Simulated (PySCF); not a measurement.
**One shape, several levels: SiCNCl2OF (SMILES O=C=N[Si](F)(Cl)Cl)**

Aim: a comparison of 6 runs (HF/STO-3G, HF/3-21G, B3LYP/6-31G*, PBE/6-31G**, BP86/def2-SVPD) of SiCNCl2OF. Input form: a Python script.

The results are computed with PySCF 2.14.0.

### Step 1. Starting point

SiCNCl2OF has 7 atoms, charge 0, and is taken as a singlet. SMILES: `O=C=N[Si](F)(Cl)Cl`. Geometry: relaxed at PBE0-D4/def2-TZVP. This is one conformer, not always the lowest.

Bond lengths: O1–C2 1.158 Å, C2–N3 1.199 Å, N3–Si4 1.678 Å, Si4–F5 1.573 Å, Si4–Cl6 2.016 Å, Si4–Cl7 2.016 Å. Angles: O1–C2–N3 177.4°, C2–N3–Si4 153.8°, N3–Si4–F5 107.6°, N3–Si4–Cl6 110.9°, N3–Si4–Cl7 110.9°, F5–Si4–Cl6 108.4°, F5–Si4–Cl7 108.4°, Cl6–Si4–Cl7 110.4°.

### Step 2. Energy and forces at HF/STO-3G (run 1)

start.xyz

```xyz
7
CCl2FNOSi
O     -0.356900    -2.988300     0.059200
C     -0.320900    -1.845900    -0.125000
N     -0.313900    -0.669900    -0.360600
Si     0.107200     0.924900    -0.053200
F     -0.505100     1.807900    -1.201700
Cl    -0.659200     1.545800     1.705100
Cl     2.109800     1.157400    -0.069600
```

calc.py

```python
# O=C=N[Si](F)(Cl)Cl
from pyscf import gto

molecule = gto.M(
    atom='start.xyz',
    max_memory=1860,
    basis='sto-3g',
    verbose=4,
)

mf = molecule.RHF()
mf.conv_tol = 1e-10
mf.kernel()
if not mf.converged:
    mf = mf.newton().run(mf.mo_coeff, mf.mo_occ)

etot = mf.e_tot
print('Final energy', etot)
grad = mf.nuc_grad_method().kernel()
mf.analyze()
```

Command:

```sh
$ OMP_NUM_THREADS=1 python calc.py
```

Output:

```text
PySCF version 2.14.0

[... 83 lines left out ...]
One-electron Energy =                -3038.569169528685961
[... 6 lines left out ...]
MO #2   energy= -103.696499586903  occ= 2
[... 4 lines left out ...]
MO #7   energy= -11.2600086138066  occ= 2
[... 4 lines left out ...]
MO #12  energy= -7.8254784277157   occ= 2
[... 4 lines left out ...]
MO #17  energy= -4.22386397694813  occ= 2
[... 4 lines left out ...]
MO #22  energy= -1.20673278584891  occ= 2
[... 4 lines left out ...]
MO #27  energy= -0.623883966552796 occ= 2
[... 4 lines left out ...]
MO #32  energy= -0.506035428533116 occ= 2
[... 4 lines left out ...]
MO #37  energy= -0.422234950801775 occ= 2
[... 4 lines left out ...]
MO #42  energy= 0.329634927302414  occ= 0
[... 4 lines left out ...]
MO #47  energy= 1.41846002363317   occ= 0
[... 18 lines left out ...]
pop of  3 Si 2s           1.99994
pop of  3 Si 3s           0.99429
pop of  3 Si 2px          1.99906
pop of  3 Si 2py          1.99921
pop of  3 Si 2pz          1.99919
pop of  3 Si 3px          0.65119
pop of  3 Si 3py          0.64074
pop of  3 Si 3pz          0.64231
pop of  4 F 1s            1.99996
pop of  4 F 2s            1.88529
pop of  4 F 2px           1.85760
pop of  4 F 2py           1.80261
pop of  4 F 2pz           1.68608
pop of  5 Cl 1s           2.00000
pop of  5 Cl 2s           1.99988
pop of  5 Cl 3s           1.92332
pop of  5 Cl 2px          1.99993
pop of  5 Cl 2py          1.99995
pop of  5 Cl 2pz          1.99974
pop of  5 Cl 3px          1.87908
pop of  5 Cl 3py          1.91249
pop of  5 Cl 3pz          1.56955
pop of  6 Cl 1s           2.00000
pop of  6 Cl 2s           1.99988
pop of  6 Cl 3s           1.92334
pop of  6 Cl 2px          1.99967
pop of  6 Cl 2py          1.99997
pop of  6 Cl 2pz          1.99998
pop of  6 Cl 3px          1.44239
pop of  6 Cl 3py          1.95675
pop of  6 Cl 3pz          1.96203
 ** Mulliken atomic charges  **
charge of    0O =     -0.14744
charge of    1C =      0.32848
charge of    2N =     -0.45564
charge of    3Si =      1.07409
charge of    4F =     -0.23154
charge of    5Cl =     -0.28394
charge of    6Cl =     -0.28400
Dipole moment(X, Y, Z, Debye): -0.64139, -0.35228, -0.92718
```

Wall time 3.3 s (1 thread of Intel Xeon at 2.70GHz, shared host); peak memory 0.12 GiB.

### Step 3. Energy and forces at HF/3-21G (run 2)

mol.xyz

```xyz
7
CCl2FNOSi
O     -0.356900    -2.988300     0.059200
C     -0.320900    -1.845900    -0.125000
N     -0.313900    -0.669900    -0.360600
Si     0.107200     0.924900    -0.053200
F     -0.505100     1.807900    -1.201700
Cl    -0.659200     1.545800     1.705100
Cl     2.109800     1.157400    -0.069600
```

job.py

```python
# O=C=N[Si](F)(Cl)Cl
from pyscf import gto

mol = gto.Mole()
mol.atom = 'mol.xyz'
mol.charge = 0
mol.verbose = 3
mol.spin = 0
mol.max_memory = 1860
mol.basis = '3-21g'
mol.build()

calc0 = mol.RHF()
calc0.conv_tol = 1e-10
calc0.kernel()
if not calc0.converged:
    calc0 = calc0.newton().run(calc0.mo_coeff, calc0.mo_occ)

etot = calc0.e_tot
print('E(%s) = %.9f' % ('HF', etot))
grad = calc0.nuc_grad_method().kernel()
dip = calc0.dip_moment()
pop, q = calc0.mulliken_pop()
```

Command:

```sh
$ OMP_NUM_THREADS=1 python job.py
```

Output:

```text
converged SCF energy = -1467.33206976962
E(HF) = -1467.332069770
--------------- RHF gradients ---------------
         x                y                z
0 O    -0.0004801589    -0.0001863829    -0.0007119133
1 C     0.0068512733    -0.0182616336     0.0143154554
2 N    -0.0092125809     0.0326061658    -0.0209460640
3 Si     0.0180150825     0.0253093217     0.0223367581
4 F     0.0127345876    -0.0220470751     0.0247177565
5 Cl     0.0172397187    -0.0130922062    -0.0398530141
6 Cl    -0.0451479223    -0.0043281897     0.0001410213
----------------------------------------------
Dipole moment(X, Y, Z, Debye): -0.05298, -0.72389,  0.06971
 ** Mulliken pop  **
pop of  0 O 1s            1.98802
pop of  0 O 2s            0.43889
pop of  0 O 3s            1.54502
pop of  0 O 2px           0.70622
pop of  0 O 2py           0.66345
pop of  0 O 2pz           0.70290
pop of  0 O 3px           0.88355
pop of  0 O 3py           0.72893
pop of  0 O 3pz           0.87855
pop of  1 C 1s            1.98702
pop of  1 C 2s            0.47196
pop of  1 C 3s            0.27565
pop of  1 C 2px           0.39781
pop of  1 C 2py           0.74060
pop of  1 C 2pz           0.40427
pop of  1 C 3px           0.36665
pop of  1 C 3py          -0.07482
pop of  1 C 3pz           0.35871
pop of  2 N 1s            1.98838
pop of  2 N 2s            0.36460
pop of  2 N 3s            1.29441
pop of  2 N 2px           0.63632
pop of  2 N 2py           0.58961
pop of  2 N 2pz           0.63493
pop of  2 N 3px           0.92512
pop of  2 N 3py           0.70201
pop of  2 N 3pz           0.92155
pop of  3 Si 1s           1.99839
pop of  3 Si 2s           1.96804
pop of  3 Si 3s           0.72093
pop of  3 Si 4s           0.00531
pop of  3 Si 2px          1.95609
pop of  3 Si 2py          1.95481
pop of  3 Si 2pz          1.95583
pop of  3 Si 3px          0.49678
pop of  3 Si 3py          0.41659
pop of  3 Si 3pz          0.46267
pop of  3 Si 4px          0.07803
pop of  3 Si 4py          0.08641
pop of  3 Si 4pz          0.09239
pop of  4 F 1s            1.98487
pop of  4 F 2s            0.44216
pop of  4 F 3s            1.54042
pop of  4 F 2px           0.84187
pop of  4 F 2py           0.82819
pop of  4 F 2pz           0.79488
pop of  4 F 3px           1.02514
pop of  4 F 3py           1.01184
pop of  4 F 3pz           0.98733
pop of  5 Cl 1s           1.99859
pop of  5 Cl 2s           1.95897
pop of  5 Cl 3s           1.11622
pop of  5 Cl 4s           0.94355
pop of  5 Cl 2px          1.96983
pop of  5 Cl 2py          1.97026
pop of  5 Cl 2pz          1.96583
pop of  5 Cl 3px          1.05110
pop of  5 Cl 3py          1.06376
pop of  5 Cl 3pz          0.93917
pop of  5 Cl 4px          0.84461
pop of  5 Cl 4py          0.86064
pop of  5 Cl 4pz          0.73275
pop of  6 Cl 1s           1.99859
pop of  6 Cl 2s           1.95897
pop of  6 Cl 3s           1.11620
pop of  6 Cl 4s           0.94360
pop of  6 Cl 2px          1.96417
pop of  6 Cl 2py          1.97082
pop of  6 Cl 2pz          1.97094
pop of  6 Cl 3px          0.89208
pop of  6 Cl 3py          1.07945
pop of  6 Cl 3pz          1.08248
pop of  6 Cl 4px          0.67397
pop of  6 Cl 4py          0.88014
pop of  6 Cl 4pz          0.88402
 ** Mulliken atomic charges  **
charge of    0O =     -0.53553
charge of    1C =      1.07214
charge of    2N =     -1.05692
charge of    3Si =      1.80773
charge of    4F =     -0.45670
charge of    5Cl =     -0.41529
charge of    6Cl =     -0.41543
```

It took 3.6 s on 1 thread of Intel Xeon at 2.70GHz, shared host; peak memory 0.15 GiB.

Runs 3 to 4 aren't shown in full; the table further down has their settings and results.

### Step 4. Energy and gradient at B3LYP/6-31G(d) (Cartesian functions) (run 5)

input.py

```python
import pyscf.grad
from pyscf import gto, dft

mol = gto.M(
    atom='''
O       -0.356900      -2.988300       0.059200
C       -0.320900      -1.845900      -0.125000
N       -0.313900      -0.669900      -0.360600
Si       0.107200       0.924900      -0.053200
F       -0.505100       1.807900      -1.201700
Cl      -0.659200       1.545800       1.705100
Cl       2.109800       1.157400      -0.069600
''',
    basis='6-31g*',
    verbose=4,
    spin=0,
    charge=0,
    max_memory=1860,
    cart=True,
)

calc0 = dft.RKS(mol, xc='b3lyp')
calc0.grids.level = 5
calc0.conv_tol = 1e-10
calc0.kernel()
if not calc0.converged:
    calc0 = calc0.newton().run(calc0.mo_coeff, calc0.mo_occ)

energy = calc0.e_tot
print('Final energy', energy)
grad = calc0.Gradients().kernel()
calc0.analyze()
```

Command:

```sh
$ OMP_NUM_THREADS=1 python input.py
```

Output:

```text
PySCF version 2.14.0

[... 96 lines left out ...]
Nuclear Repulsion Energy =             510.662214510580611
[... 12 lines left out ...]
MO #7   energy= -10.367844767757   occ= 2
[... 10 lines left out ...]
MO #18  energy= -3.7801878002902   occ= 2
[... 10 lines left out ...]
MO #29  energy= -0.503465598616665 occ= 2
[... 10 lines left out ...]
MO #40  energy= -0.0174177515447997 occ= 0
[... 10 lines left out ...]
MO #51  energy= 0.357705937115778  occ= 0
[... 10 lines left out ...]
MO #62  energy= 0.568279560105525  occ= 0
[... 10 lines left out ...]
MO #73  energy= 0.852947363466821  occ= 0
[... 10 lines left out ...]
MO #84  energy= 1.2801495760122    occ= 0
[... 10 lines left out ...]
MO #95  energy= 1.73969873860304   occ= 0
[... 10 lines left out ...]
MO #106 energy= 2.8286937662155    occ= 0
[... 10 lines left out ...]
MO #117 energy= 4.60718187178345   occ= 0
[... 88 lines left out ...]
pop of  5 Cl 3px          1.85907
pop of  5 Cl 3py          1.87909
pop of  5 Cl 3pz          1.62628
pop of  5 Cl 4px          0.00210
pop of  5 Cl 4py          0.00163
pop of  5 Cl 4pz          0.00444
pop of  5 Cl 3dxx         0.00113
pop of  5 Cl 3dxy         0.00089
pop of  5 Cl 3dxz         0.00428
pop of  5 Cl 3dyy         0.00133
pop of  5 Cl 3dyz         0.00333
pop of  5 Cl 3dzz         0.00307
pop of  6 Cl 1s           1.99999
pop of  6 Cl 2s           1.99969
pop of  6 Cl 3s           1.85302
pop of  6 Cl 4s           0.00374
pop of  6 Cl 2px          1.99992
pop of  6 Cl 2py          1.99995
pop of  6 Cl 2pz          1.99996
pop of  6 Cl 3px          1.53784
pop of  6 Cl 3py          1.91102
pop of  6 Cl 3pz          1.91563
pop of  6 Cl 4px          0.00548
pop of  6 Cl 4py          0.00133
pop of  6 Cl 4pz          0.00137
pop of  6 Cl 3dxx         0.00574
pop of  6 Cl 3dxy         0.00245
pop of  6 Cl 3dxz         0.00216
pop of  6 Cl 3dyy         0.00168
pop of  6 Cl 3dyz         0.00008
pop of  6 Cl 3dzz         0.00172
 ** Mulliken atomic charges  **
charge of    0O =     -0.29654
charge of    1C =      0.50719
charge of    2N =     -0.51747
charge of    3Si =      1.24631
charge of    4F =     -0.45385
charge of    5Cl =     -0.24288
charge of    6Cl =     -0.24276
Dipole moment(X, Y, Z, Debye):  0.07118, -0.17118,  0.14856
```

It took 58 s on 1 thread of Intel Xeon at 2.70GHz, shared host; peak memory 1.2 GiB.

### Step 5. Energy and gradient at BP86/def2-SVPD (run 6)

start.xyz: that of step 2 with these lines changed.

```diff
@@ -1,3 +1,3 @@
 7
-CCl2FNOSi
+
 O     -0.356900    -2.988300     0.059200
```

job.py

```python
# O=C=N[Si](F)(Cl)Cl
from pyscf import gto, dft

system = gto.M(
    atom='start.xyz',
    max_memory=1860,
    charge=0,
    verbose=4,
    basis='def2-svpd',
)

mf = dft.RKS(system)
mf.xc = 'bp86'
mf.conv_tol = 1e-10
mf.grids.level = 5
mf.kernel()
if not mf.converged:
    mf = mf.newton().run(mf.mo_coeff, mf.mo_occ)

e_final = mf.e_tot
print('E(%s) = %.9f' % ('BP86', e_final))
grad = mf.nuc_grad_method().kernel()
mf.analyze()
```

Command:

```sh
$ OMP_NUM_THREADS=1 python job.py
```

Output:

```text
PySCF version 2.14.0

[... 101 lines left out ...]
Two-electron Coulomb Energy =         1175.625076317186995
[... 16 lines left out ...]
MO #14  energy= -7.04642379063728  occ= 2
[... 14 lines left out ...]
MO #29  energy= -0.459954597698783 occ= 2
[... 14 lines left out ...]
MO #44  energy= 0.0192552830694308 occ= 0
[... 14 lines left out ...]
MO #59  energy= 0.13785256050804   occ= 0
[... 14 lines left out ...]
MO #74  energy= 0.296642605720196  occ= 0
[... 14 lines left out ...]
MO #89  energy= 0.495746170221202  occ= 0
[... 14 lines left out ...]
MO #104 energy= 0.731752618425278  occ= 0
[... 14 lines left out ...]
MO #119 energy= 0.946035797845199  occ= 0
[... 14 lines left out ...]
MO #134 energy= 1.37742971622094   occ= 0
[... 14 lines left out ...]
MO #149 energy= 2.30197300375813   occ= 0
[... 14 lines left out ...]
MO #164 energy= 3.8722493465296    occ= 0
[... 135 lines left out ...]
pop of  5 Cl 4dyz         0.00095
pop of  5 Cl 4dz^2        0.00101
pop of  5 Cl 4dxz         0.00092
pop of  5 Cl 4dx2-y2      0.00059
pop of  6 Cl 1s           1.99999
pop of  6 Cl 2s           1.99976
pop of  6 Cl 3s           1.85371
pop of  6 Cl 4s           0.00255
pop of  6 Cl 5s           0.00101
pop of  6 Cl 2px          1.99988
pop of  6 Cl 2py          1.99991
pop of  6 Cl 2pz          1.99991
pop of  6 Cl 3px          1.53994
pop of  6 Cl 3py          1.90314
pop of  6 Cl 3pz          1.90694
pop of  6 Cl 4px          0.00254
pop of  6 Cl 4py          0.00143
pop of  6 Cl 4pz          0.00162
pop of  6 Cl 5px          0.00071
pop of  6 Cl 5py          0.00067
pop of  6 Cl 5pz          0.00080
pop of  6 Cl 3dxy         0.00484
pop of  6 Cl 3dyz         0.00042
pop of  6 Cl 3dz^2        0.00326
pop of  6 Cl 3dxz         0.00455
pop of  6 Cl 3dx2-y2      0.00927
pop of  6 Cl 4dxy         0.00101
pop of  6 Cl 4dyz         0.00040
pop of  6 Cl 4dz^2        0.00047
pop of  6 Cl 4dxz         0.00104
pop of  6 Cl 4dx2-y2      0.00108
 ** Mulliken atomic charges  **
charge of    0O =     -0.28182
charge of    1C =      0.48493
charge of    2N =     -0.49258
charge of    3Si =      1.23314
charge of    4F =     -0.46202
charge of    5Cl =     -0.24080
charge of    6Cl =     -0.24086
Dipole moment(X, Y, Z, Debye):  0.19729,  0.07664,  0.29363
```

It took 98 s on 1 thread of Intel Xeon at 2.70GHz, shared host; peak memory 2.1 GiB.

### Step 6. The series

| run | level | integration grid | Cartesian functions | energy (Eh) | dipole moment (D) | HOMO energy (eV) | LUMO energy (eV) | wall time |
| --- | --- | --- | --- | --- | --- | --- | --- | --- |
| 1 | HF/STO-3G | – | no | -1457.924443 | 1.18 | -9.93 | 6.56 | 3.3 s |
| 2 | HF/3-21G | – | no | -1467.332070 | 0.73 | -13.12 | 3.03 | 3.6 s |
| 3 | B3LYP/6-31G* (spherical functions) | 5 | no | -1478.001982 | 0.24 | -9.04 | -0.47 | 58 s |
| 4 | PBE/6-31G** (spherical functions) | 5 | no | -1477.163153 | 0.25 | -7.87 | -1.25 | 62 s |
| 5 | B3LYP/6-31G* (Cartesian functions) | 5 | yes | -1478.014708 | 0.24 | -9.05 | -0.47 | 58 s |
| 6 | BP86/def2-SVPD | 5 | no | -1477.588310 | 0.36 | -8.21 | -1.62 | 98 s |

### Step 7. Outcome

```
                       quantity           value
            run 6: total energy  -1477.58831 Eh
           run 6: dipole moment          0.36 D
             run 6: HOMO energy        -8.21 eV
             run 6: LUMO energy        -1.62 eV
           run 6: HOMO–LUMO gap         6.58 eV
run 6: largest force on an atom      2.083 eV/Å
```

**Reading.** The dipole moment runs from 0.24 D (B3LYP/6-31G*) to 1.18 D (HF/STO-3G). The two ends differ in method and basis. The HOMO–LUMO gap runs from 6.58 eV (BP86/def2-SVPD) to 16.49 eV (HF/STO-3G). Totals of different functionals can't be ranked against each other. In run 1 the basis is minimal, so dipoles, gaps and forces are rough. All runs together took 4.7 min, the longest 98 s.
